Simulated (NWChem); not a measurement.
System: C2H2BrF; SMILES F/C=C\Br

```xyz
6

F     -0.7873     2.0531     0.0000
C      0.4978     1.7519     0.0000
C      0.9643     0.5063     0.0000
Br    -0.1395    -0.9991     0.0000
H      1.1570     2.6256     0.0000
H      2.0374     0.3146     0.0000
```
Atoms are numbered in this order, from 1.

Program: NWChem. Medium grid unless said otherwise, to which SCAN and Minnesota functionals are sensitive. The geometry was optimised at PBE0/def2-SVP.

Problem. Order these by “highest occupied level (eV)”, lowest first: BLYP/def2-SVP; Hartree-Fock/def2-SVP; r2SCAN0/def2-SVP; B97-2/def2-SVP; LC-BLYP (range parameter 0.33 per bohr)/def2-SVP.

Solution. Hartree-Fock/def2-SVP (-9.91), LC-BLYP (range parameter 0.33 per bohr)/def2-SVP (-9.33), r2SCAN0/def2-SVP (-7.40), B97-2/def2-SVP (-6.96), BLYP/def2-SVP (-5.70)
